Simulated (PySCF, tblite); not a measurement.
# C5H10AlFO: geometry, infrared bands and NMR shifts

Wanted: the infrared bands and NMR shifts of C5H10AlFO (`[F][AlH2-][O+]1CC=CCC1`), by calculation.

Computed with tblite 0.8.0 and PySCF 2.14.0, with density-fitted response routines of our own, on a single molecule in the gas phase. Atoms are numbered from 0 throughout.

## Step 1: The molecule as given

18 atoms, charge 0, multiplicity 1; geometry from: force field or distance geometry start.

Bonds of the start (Å): F0–Al1 1.81, Al1–O2 1.86, O2–C3 1.44, C3–C4 1.51, C4–C5 1.35, C5–C6 1.50, C6–C7 1.54, C7–O2 1.42, Al1–H8 1.59, Al1–H9 1.61, C3–H10 1.11, C3–H11 1.12, C4–H12 1.09, C5–H13 1.08, C6–H14 1.11, C6–H15 1.10, C7–H16 1.11, C7–H17 1.11.

## Step 2: Optimising the geometry with GFN2-xTB

What the job is given:

```
{"job": {"kind": "relax", "xc": "GFN2-xTB", "basis": "xTB"}, "charge": 0, "multiplicity": 1}
F      2.936100    -2.089300     0.491400
Al     2.395700    -0.359800     0.465300
O      0.536600    -0.286100     0.471000
C      0.119200     1.080400     0.640100
C     -1.382300     1.202600     0.609300
C     -2.122200     0.334200    -0.103600
C     -1.494000    -0.880200    -0.730100
C      0.041400    -0.759100    -0.775600
H      2.978300     0.352400    -0.829600
H      2.959100     0.371600     1.779900
H      0.548900     1.749000    -0.127600
H      0.444800     1.431600     1.650400
H     -1.863400     2.063800     1.075400
H     -3.190500     0.459400    -0.148700
H     -1.777300    -1.762100    -0.116900
H     -1.898200    -1.018200    -1.741100
H      0.433500    -1.779200    -0.992100
H      0.325300    -0.104600    -1.629000
```

Launch:

```console
> OMP_NUM_THREADS=1 python probes_run.py task.json out
```

One launch serves the whole session: the jobs run in the order shown.

The log of the run:

```text
step      E/eV     max force
  0    -700.88405    3.449
  1    -701.18864    2.387
  2    -701.38460    1.880
  3    -701.45580    0.735
  4    -701.48784    0.367
  5    -701.52025    0.392
  6    -701.53327    0.376
  7    -701.54753    0.335
  8    -701.55504    0.331
  9    -701.56343    0.308
 10    -701.57028    0.238
 11    -701.57764    0.258
 12    -701.58578    0.261
 13    -701.59432    0.219
 14    -701.60131    0.229
 15    -701.60568    0.138
 16    -701.60833    0.134
 17    -701.61081    0.169
 18    -701.61393    0.162
 19    -701.61754    0.173
 20    -701.62065    0.156
 21    -701.62287    0.118
 22    -701.62470    0.108
 23    -701.62676    0.119
 24    -701.62912    0.134
 25    -701.63174    0.128
 26    -701.63486    0.150
 27    -701.63875    0.176
 28    -701.64330    0.174
 29    -701.64836    0.192
 30    -701.65454    0.202
 31    -701.66362    0.286
 32    -701.67546    0.319
 33    -701.68511    0.216
 34    -701.69108    0.193
 35    -701.69459    0.204
 36    -701.69902    0.174
 37    -701.70598    0.132
 38    -701.71100    0.147
 39    -701.71509    0.123
 40    -701.71726    0.100
 41    -701.71900    0.082
 42    -701.72069    0.086
 43    -701.72251    0.083
 44    -701.72422    0.102
 45    -701.72593    0.113
 46    -701.72779    0.113
 47    -701.73001    0.119
 48    -701.73231    0.124
 49    -701.73460    0.115
 50    -701.73658    0.109
 51    -701.73840    0.093
 52    -701.74029    0.112
 53    -701.74220    0.104
 54    -701.74345    0.069
 55    -701.74438    0.073
 56    -701.74550    0.085
 57    -701.74721    0.111
 58    -701.74922    0.126
 59    -701.75102    0.097
 60    -701.75259    0.102
 61    -701.75430    0.095
 62    -701.75637    0.114
 63    -701.75867    0.122
 64    -701.76105    0.139
 65    -701.76340    0.141
 66    -701.76555    0.123
 67    -701.76738    0.113
 68    -701.76900    0.075
 69    -701.77016    0.077
 70    -701.77112    0.086
 71    -701.77220    0.079
 72    -701.77313    0.059
 73    -701.77382    0.061
 74    -701.77443    0.059
 75    -701.77512    0.061
 76    -701.77598    0.065
 77    -701.77688    0.078
 78    -701.77778    0.077
 79    -701.77868    0.057
 80    -701.77962    0.066
 81    -701.78054    0.075
 82    -701.78135    0.070
 83    -701.78198    0.054
 84    -701.78254    0.055
 85    -701.78309    0.048
 86    -701.78355    0.047
 87    -701.78385    0.034
 88    -701.78406    0.037
 89    -701.78427    0.037
 90    -701.78453    0.036
 91    -701.78482    0.038
 92    -701.78508    0.029
 93    -701.78526    0.027
 94    -701.78541    0.032
 95    -701.78553    0.026
 96    -701.78562    0.021
 97    -701.78568    0.022
 98    -701.78574    0.016
 99    -701.78580    0.015
100    -701.78586    0.016
101    -701.78590    0.012
102    -701.78594    0.012
103    -701.78597    0.013
104    -701.78602    0.018
105    -701.78608    0.020
106    -701.78615    0.027
107    -701.78623    0.024
108    -701.78632    0.020
109    -701.78640    0.021
110    -701.78648    0.022
111    -701.78660    0.025
112    -701.78682    0.036
113    -701.78725    0.046
114    -701.78822    0.061
115    -701.78880    0.165
116    -701.79100    0.143
117    -701.79375    0.138
118    -701.79627    0.278
119    -701.80121    0.167
120    -701.80438    0.205
121    -701.80770    0.266
122    -701.81141    0.114
123    -701.81368    0.109
124    -701.81591    0.139
125    -701.81738    0.131
126    -701.82002    0.108
127    -701.82143    0.077
128    -701.82220    0.081
129    -701.82274    0.055
130    -701.82341    0.059
131    -701.82417    0.057
132    -701.82484    0.073
133    -701.82555    0.073
134    -701.82634    0.048
135    -701.82709    0.057
136    -701.82765    0.049
137    -701.82807    0.035
138    -701.82830    0.024
139    -701.82841    0.021
140    -701.82846    0.020
141    -701.82850    0.017
142    -701.82853    0.011
143    -701.82855    0.010
```

Along the way: (not every step is listed)

```csv
step,energy from step 0 (eV),largest force (eV/Å)
0,0.0000,3.4490
1,-0.3046,2.3865
2,-0.5005,1.8801
3,-0.5717,0.7351
4,-0.6038,0.3666
5,-0.6362,0.3916
6,-0.6492,0.3761
7,-0.6635,0.3345
8,-0.6710,0.3315
21,-0.7388,0.1184
34,-0.8070,0.1926
47,-0.8460,0.1195
60,-0.8685,0.1019
73,-0.8898,0.0610
86,-0.8995,0.0469
99,-0.9017,0.0146
112,-0.9028,0.0360
125,-0.9333,0.1310
138,-0.9443,0.0237
139,-0.9444,0.0212
140,-0.9444,0.0203
141,-0.9444,0.0166
142,-0.9445,0.0112
143,-0.9445,0.0102
```

Close pairs (by a distance rule), those that changed most:

```csv
bond,before (Å),after (Å),change (Å)
F0–Al1,1.812,1.662,-0.151
Al1–H9,1.606,1.555,-0.051
Al1–H8,1.589,1.554,-0.035
O2–C3,1.439,1.414,-0.024
C3–H11,1.118,1.095,-0.023
C7–H16,1.114,1.091,-0.023
C4–C5,1.345,1.323,-0.022
C6–H14,1.111,1.094,-0.017
```

The final coordinates are the input of the step that follows.

## Step 3: Infrared spectrum with GFN2-xTB

What the job is given:

```
{"job": {"kind": "ir", "xc": "GFN2-xTB", "basis": "xTB"}, "charge": 0, "multiplicity": 1}
F      2.492592    -1.991582    -0.013699
Al     2.225652    -0.563130     0.791973
O      0.800161     0.076348    -0.247182
C      0.280809     1.319483     0.183377
C     -1.168120     1.233738     0.546801
C     -1.908922     0.181668     0.239517
C     -1.345543    -0.986812    -0.509876
C     -0.037306    -0.581894    -1.181081
H      3.216975     0.608070     0.548404
H      1.547227    -0.661362     2.187679
H      0.435320     2.076877    -0.600372
H      0.884921     1.597563     1.052789
H     -1.568334     2.082414     1.078668
H     -2.946497     0.125344     0.530726
H     -1.154086    -1.804671     0.191056
H     -2.056965    -1.342402    -1.256983
H      0.521235    -1.453682    -1.526008
H     -0.227878     0.090346    -2.027446
```

The log of the run:

```text
mode    cm-1     km/mol
  1      55.4      2.00
  2      70.4      0.26
  3     100.1      2.42
  4     160.2      2.91
  5     193.0      3.77
  6     291.7      4.77
  7     332.2     10.77
  8     387.1      2.93
  9     455.8    100.68
 10     494.8      4.50
 11     501.3      3.12
 12     519.0     10.40
 13     682.5     12.07
 14     685.7    208.31
 15     734.8    393.41
 16     775.0     14.15
 17     838.2    353.30
 18     889.5     13.23
 19     911.0      0.64
 20     931.8      8.20
 21     955.8      7.23
 22     984.5     15.88
 23    1003.7      2.20
 24    1056.5      2.48
 25    1080.0      7.89
 26    1099.7     44.23
 27    1165.2      2.58
 28    1183.1     16.59
 29    1198.7      2.26
 30    1258.1     11.03
 31    1304.1      4.93
 32    1316.1      0.59
 33    1335.8      7.56
 34    1339.2      5.93
 35    1434.6      1.51
 36    1442.1     10.29
 37    1453.0      3.37
 38    1724.5    422.90
 39    1726.2     74.31
 40    1763.3     71.01
 41    2867.1     34.92
 42    2914.9     31.59
 43    2945.9     10.07
 44    2958.7     17.13
 45    2991.6     13.25
 46    2994.7     13.38
 47    3087.9     12.75
 48    3103.8     34.27
```

The strongest bands and the atoms that carry them (share of the mass-weighted mode):

```csv
cm⁻¹,km/mol,atoms
456,100.7,"H8 37 %, H9 37 %, Al1 14 %"
686,208.3,"F0 26 %, H8 26 %, H9 26 %"
735,393.4,"H8 26 %, H9 26 %, F0 24 %, Al1 23 %"
838,353.3,"H9 36 %, H8 36 %, Al1 19 %"
1100,44.2,"O2 30 %, C3 21 %, H13 18 %, C7 14 %"
1724,422.9,"H9 47 %, H8 33 %"
1726,74.3,"C5 40 %, C4 40 %"
1763,71.0,"H8 57 %, H9 41 %"
```

## Step 4: Shielding tensors: PBE0/pcSseg-1

The job, as its differences from that of step 3:

```diff
@@ -1,2 +1,2 @@
-{"job": {"kind": "ir", "xc": "GFN2-xTB", "basis": "xTB"}, "charge": 0, "multiplicity": 1}
+{"job": {"kind": "nmr", "xc": "PBE0", "basis": "pcSseg-1"}, "charge": 0, "multiplicity": 1}
 F      2.492592    -1.991582    -0.013699
```

Method: GIAO PBE0/pcSseg-1 NMR shielding, non-relativistic, gas phase.

The log of the run:

```text
coarse grid: 15432 points
cycle   1  E = -613.3606355347  dE =  9.801e-01  |g| = 7.358e-01  |ddm| = 3.737e+00
cycle   2  E = -613.2704648479  dE =  9.017e-02  |g| = 1.089e+00  |ddm| = 1.290e+00
cycle   3  E = -613.4558213265  dE = -1.854e-01  |g| = 8.185e-02  |ddm| = 8.067e-01
cycle   4  E = -613.4568734101  dE = -1.052e-03  |g| = 3.790e-02  |ddm| = 8.450e-02
cycle   5  E = -613.4571627114  dE = -2.893e-04  |g| = 1.038e-02  |ddm| = 3.313e-02
cycle   6  E = -613.4571812382  dE = -1.853e-05  |g| = 4.410e-03  |ddm| = 1.061e-02
cycle   7  E = -613.4571860192  dE = -4.781e-06  |g| = 5.927e-04  |ddm| = 4.035e-03
final grid: 144464 points
cycle   8  E = -613.5213640008  dE = -4.034e-05  |g| = 1.029e-02  |ddm| = 2.598e-02
cycle   9  E = -613.5213490970  dE =  1.490e-05  |g| = 1.383e-02  |ddm| = 1.480e-02
cycle  10  E = -613.5213853524  dE = -3.626e-05  |g| = 1.184e-03  |ddm| = 8.452e-03
cycle  11  E = -613.5213856432  dE = -2.908e-07  |g| = 2.401e-04  |ddm| = 1.174e-03
cycle  12  E = -613.5213856544  dE = -1.117e-08  |g| = 4.739e-05  |ddm| = 2.354e-04
cycle  13  E = -613.5213856546  dE = -2.658e-10  |g| = 2.745e-05  |ddm| = 5.212e-05
converged SCF energy = -613.5213856546

GIAO shielding tensors (ppm)
atom      isotropic    diamagn.    paramagn.     s11        s22        s33       span
  0 F      377.648     469.721     -92.073    324.332    392.191    416.420     92.089
  1 Al     443.709     794.871    -351.162    381.936    445.205    503.987    122.051
  2 O      315.659     402.703     -87.044    290.817    300.466    355.694     64.877
  3 C      120.937     244.045    -123.109     94.938    114.999    152.872     57.933
  4 C       56.274     257.578    -201.304    -56.743     67.127    158.436    215.179
  5 C       52.247     254.657    -202.410    -61.326     49.197    168.872    230.198
  6 C      158.674     250.258     -91.584    147.723    158.786    169.513     21.790
  7 C      120.630     245.312    -124.682     90.475    108.902    162.515     72.041
  8 H       27.848      30.119      -2.271     24.193     25.941     33.411      9.218
  9 H       27.819      30.828      -3.009     24.281     26.495     32.681      8.400
 10 H       27.299      29.296      -1.997     22.907     25.933     33.058     10.152
 11 H       26.932      30.049      -3.117     21.978     26.567     32.251     10.272
 12 H       25.742      30.235      -4.493     24.087     25.890     27.249      3.162
 13 H       25.352      29.985      -4.633     23.412     25.820     26.825      3.412
 14 H       28.761      30.548      -1.787     25.179     27.294     33.811      8.632
 15 H       29.783      29.409       0.374     25.508     27.281     36.561     11.053
 16 H       26.674      29.564      -2.890     21.875     27.304     30.842      8.967
 17 H       27.828      30.332      -2.504     23.024     26.768     33.692     10.667
```

Run time: 33 s. Hardware: 1 thread of Arm Neoverse V2, shared host; peak memory 0.86 GiB.

The references, computed at this level on geometries of the same kind, shield at (ppm): 1H TMS 31.72, 13C TMS 186.9, 19F CFCl3 170.9, 17O H2O 336.1, 27Al AlH4- 490.0. Their shielding less the atom's gives the shift. The references are single molecules in the gas phase, so shifts against H2O, NH3, PH3, H3PO4 or CFCl3 are not on the usual liquid scales and can be off by tens of ppm. Shifts against hydride references such as AlH4− lie on their own scale. Atoms listed in one row are averaged.

```csv
atoms,environment,σ (ppm),δ (ppm)
C5,alkene CH,52.2,134.7
C4,alkene CH,56.3,130.7
C7,sp3 CH2 bonded to O,120.6,66.3
C3,allylic sp3 CH2 bonded to O,120.9,66.0
C6,allylic sp3 CH2,158.7,28.3
H13,hydrogen on an alkene CH,25.35,6.36
H12,hydrogen on an alkene CH,25.74,5.97
"H10, H11",hydrogen on an allylic sp3 CH2 bonded to O,27.12,4.60
"H16, H17",hydrogen on an sp3 CH2 bonded to O,27.25,4.47
"H8, H9","hydrogen on an aluminium bonded to F, O",27.83,3.88
"H14, H15",hydrogen on an allylic sp3 CH2,29.27,2.44
F0,fluorine bonded to Al,377.6,-206.7
Al1,"aluminium bonded to F, O, 2 H",443.7,46.3
O2,donor oxygen of a Lewis adduct,315.7,20.4
```

Charges from the same density, by scheme (e):

```csv
atoms,Mulliken,IAO,Hirshfeld,ESP fit
F0,-0.54,-0.60,-0.32,-0.48
Al1,1.00,0.90,0.40,0.97
O2,-0.66,-0.33,-0.04,-0.28
C3,0.15,-0.06,0.03,0.27
C4,-0.21,-0.18,-0.05,-0.28
C5,-0.15,-0.15,-0.04,-0.19
C6,-0.20,-0.28,-0.07,0.02
C7,0.08,-0.06,0.03,-0.06
```

Mayer bond orders: F0–Al1 0.78, Al1–O2 0.30, O2–C3 0.80, C3–C4 1.03, C4–C5 1.93, C5–C6 1.04, C6–C7 1.06, C7–O2 0.80.

Ring of atoms O2, C3, C4, C5, C6, C7: NICS(0) -0.5, NICS(1) -1.3, NICS(1)zz 1.9 ppm (means of both faces).

## Step 5: What came out

| quantity | value |
| --- | --- |
| strongest single infrared mode (GFN2-xTB) | 1724 cm⁻¹, 423 km/mol |
| zero-point energy (GFN2-xTB) | 85.3 kcal/mol |
| 13C shifts against TMS (PBE0/pcSseg-1) | 134.7, 130.7, 66.3, 66.0, 28.3 ppm |
| 1H shifts against TMS (PBE0/pcSseg-1, means over atoms taken as alike) | 6.36, 5.97, 4.60, 4.47, 3.88, 2.44 ppm |
| 19F shifts against CFCl3 (PBE0/pcSseg-1) | -206.7 ppm |
| 27Al shifts against AlH4- (PBE0/pcSseg-1) | 46.3 ppm |
| 17O shifts against H2O (PBE0/pcSseg-1) | 20.4 ppm |

**Reading.** Relaxing lowered the energy by 0.944 eV in 143 steps; the close pair that moved most is F0–Al1, from 1.812 to 1.662 Å. All 48 modes are real, so the xTB geometry is a minimum. Unscaled tight-binding wavenumbers are off by several per cent, some by more. Its intensities can rank the bands wrongly. At PBE0/pcSseg-1: Shielding is most anisotropic at C5 (span 230 ppm, paramagnetic term -202 ppm).
